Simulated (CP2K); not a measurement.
# BH2Br (SMILES BBr): PM6

Aim: the vertical electron affinity of BH2Br at PM6, from 2 runs. 

The results are computed with CP2K 2026.2.

1 further run of the same task is left out (set aside as unsound or not needed).

## (1) Starting point

BH2Br: 4 atoms, total charge 0, spin state singlet. SMILES: `BBr`. The coordinates come from a PBE0-D4/def2-TZVP relaxation.

Bond lengths: B1–Br2 1.891 Å, B1–H3 1.188 Å, B1–H4 1.188 Å. Angles: Br2–B1–H3 117.8°, Br2–B1–H4 117.8°, H3–B1–H4 124.3°.

## (2) A single-point energy at PM6

calc.inp

```
&GLOBAL
  PROJECT calc
  RUN_TYPE ENERGY
  PRINT_LEVEL MEDIUM
&END GLOBAL

&FORCE_EVAL
  METHOD Quickstep
  &DFT
    CHARGE 0
    MULTIPLICITY 1
    &QS
      METHOD PM6
      EPS_DEFAULT 1.0E-10
      &SE
        &COULOMB
          CUTOFF [angstrom] 50
          RC_RANGE [angstrom] 0
        &END COULOMB
        &EXCHANGE
          CUTOFF [angstrom] 50
          RC_RANGE [angstrom] 0
        &END EXCHANGE
      &END SE
    &END QS
    ! isolated system
    &POISSON
      PERIODIC NONE
      POISSON_SOLVER ANALYTIC
    &END POISSON
    ! self-consistent field
    &SCF
      SCF_GUESS ATOMIC
      EPS_SCF 1.0E-06
      MAX_SCF 40
      &OT ON
        MINIMIZER DIIS
        PRECONDITIONER FULL_SINGLE_INVERSE
      &END OT
      &OUTER_SCF
        EPS_SCF 1.0E-06
        MAX_SCF 10
      &END OUTER_SCF
    &END SCF
    &PRINT
      &MOMENTS
        PERIODIC F
        REFERENCE COM
        MAX_MOMENT 1
      &END MOMENTS
      &MO_CUBES
        NLUMO 5
        NHOMO -1
        WRITE_CUBE F
      &END MO_CUBES
      &HIRSHFELD OFF
      &END HIRSHFELD
    &END PRINT
  &END DFT
  &SUBSYS
    &CELL
      ABC [angstrom] 14.6 13.5 13.7
      PERIODIC NONE
    &END CELL
    &COORD
      B     -0.153900     0.025000    -0.096900
      Br     1.470100    -0.363400     0.790800
      H     -1.111200    -0.617300     0.191700
      H     -0.149500     0.895400    -0.905900
    &END COORD
    &TOPOLOGY
      &CENTER_COORDINATES
      &END CENTER_COORDINATES
    &END TOPOLOGY
  &END SUBSYS
&END FORCE_EVAL
```

Started as:

```
$ OMP_NUM_THREADS=1 cp2k.psmp calc.inp > calc.out
```

The log of the run:

```text
CP2K| version string:                                       CP2K version 2026.2
[...]
 GLOBAL| Method name                                                        CP2K
[...]
 GLOBAL| Run type                                                         ENERGY
[...]
                             - Atoms:                                          4
[...]
                             - Spherical basis functions:                     15
[...]
 Number of electrons:                                                         12
[...]
     1 OT DIIS     0.80E-01    0.0     0.21710184        -9.8419388365 -9.84E+00
[...]
     8 OT DIIS     0.80E-01    0.0     0.00000043       -11.4094672456 -2.86E-11
  *** SCF run converged in     8 steps ***
  Core-core repulsion energy [eV]:                            244.68002595486192
  Core Hamiltonian energy [eV]:                              -464.09768964941941
  Two-electron integral energy [eV]:                         -182.09945824805840
  Electronic energy [eV]:                                    -555.14741877344863
  Total energy [eV]:                                         -310.46739281858669
  Atomic reference energy [eV]:                               310.55428429469225
  Heat of formation [kcal/mol]:                                 2.00376519967460
[...]
 SE_DIPOLE| Moment [Debye]          1.00973402      -0.24135856       0.55209646
 SE_DIPOLE| Derivative [a.u.]       0.00000000       0.00000000       0.00000000
 *** WARNING in qs_scf_post_se.F:140 :: Printing of MO cube files not ***
 *** implemented for Semi-Empirical method.                           ***
 ENERGY| Total FORCE_EVAL ( QS ) energy [hartree]            -11.409467245591145
[...]
```

Run time: 1.1 s. Hardware: 1 thread of Intel Xeon 6975P-C (Granite Rapids), shared host; peak memory 0.18 GiB.

## (3) The doublet anion, same level

job.inp

```
&global
  project job
  run_type ENERGY
  print_level MEDIUM
&end global

&force_eval
  method Quickstep
  &dft
    charge -1
    multiplicity 2
    unrestricted_kohn_sham T
    ! Quickstep
    &qs
      method PM6
      eps_default 1.0E-10
      &se
        &coulomb
          cutoff [angstrom] 50
          rc_range [angstrom] 0
        &end coulomb
        &exchange
          cutoff [angstrom] 50
          rc_range [angstrom] 0
        &end exchange
      &end se
    &end qs
    ! no periodic images
    &poisson
      periodic NONE
      poisson_solver ANALYTIC
    &end poisson
    ! self-consistent field
    &scf
      scf_guess ATOMIC
      eps_scf 1.0E-06
      max_scf 150
      added_mos 2
      &diagonalization
        algorithm STANDARD
      &end diagonalization
      &mixing
        method DIRECT_P_MIXING
        alpha 0.4
      &end mixing
    &end scf
    &print
      &moments
        periodic F
        reference COM
        max_moment 1
      &end moments
      &mo ON
        energies T
        occupation_numbers T
        ndigits 6
        &each
          qs_scf 0
        &end each
        add_last NUMERIC
      &end mo
      &hirshfeld OFF
      &end hirshfeld
    &end print
  &end dft
  &subsys
    ! box in angstrom
    &cell
      abc 14.6 13.5 13.7
      periodic NONE
    &end cell
    &coord
      B     -0.153900     0.025000    -0.096900
      Br     1.470100    -0.363400     0.790800
      H     -1.111200    -0.617300     0.191700
      H     -0.149500     0.895400    -0.905900
    &end coord
    &topology
      &center_coordinates
      &end center_coordinates
    &end topology
  &end subsys
&end force_eval
```

Started as:

```
$ OMP_NUM_THREADS=1 cp2k.psmp job.inp > job.out
```

The log of the run:

```text
CP2K| version string:                                       CP2K version 2026.2
[...]
 GLOBAL| Method name                                                        CP2K
[...]
 GLOBAL| Run type                                                         ENERGY
[...]
                             - Atoms:                                          4
[...]
                             - Spherical basis functions:                     15
[...]
 Number of electrons:                                                          7
[...]
     1 P_Mix/Diag. 0.40E+00    0.0     0.55850192        -8.3272754728 -8.33E+00
[...]
    23 DIIS/Diag.  0.72E-06    0.0     0.00000079       -11.4260972223 -1.10E-11
  *** SCF run converged in    23 steps ***
  Core-core repulsion energy [eV]:                            244.68002595486192
  Core Hamiltonian energy [eV]:                              -490.78220355655128
  Two-electron integral energy [eV]:                         -129.63547979261975
  Electronic energy [eV]:                                    -555.59994345286123
  Total energy [eV]:                                         -310.91991749799922
  Atomic reference energy [eV]:                               310.55428429469225
  Heat of formation [kcal/mol]:                                -8.43170264183322
[...]
 SE_DIPOLE| Moment [Debye]         -1.96336055       0.47041341      -1.07204889
 SE_DIPOLE| Derivative [a.u.]       0.00000000       0.00000000       0.00000000
 ENERGY| Total FORCE_EVAL ( QS ) energy [hartree]            -11.426097222287590
[...]
```

It took 0.94 s on 1 thread of Intel Xeon 6975P-C (Granite Rapids), shared host; peak memory 0.19 GiB.

## (4) Summary of results

Level: PM6.

| quantity | value |
| --- | --- |
| singlet BH2Br: total energy | -11.40947 Eh |
| singlet BH2Br: dipole moment | 1.18 D |
| singlet BH2Br: heat of formation | 2.0 kcal/mol |
| doublet anion: total energy | -11.42610 Eh |
| doublet anion: HOMO energy (highest over α and β) | -0.58 eV |
| doublet anion: LUMO energy (lowest over α and β) | 4.74 eV |
| doublet anion: heat of formation | -8.4 kcal/mol |
| vertical electron affinity (to the doublet anion) | 0.453 eV |

At fixed nuclei the extra electron is bound by 0.45 eV (43.7 kJ/mol). A minimal valence basis can't be trusted even for the sign of an electron affinity.
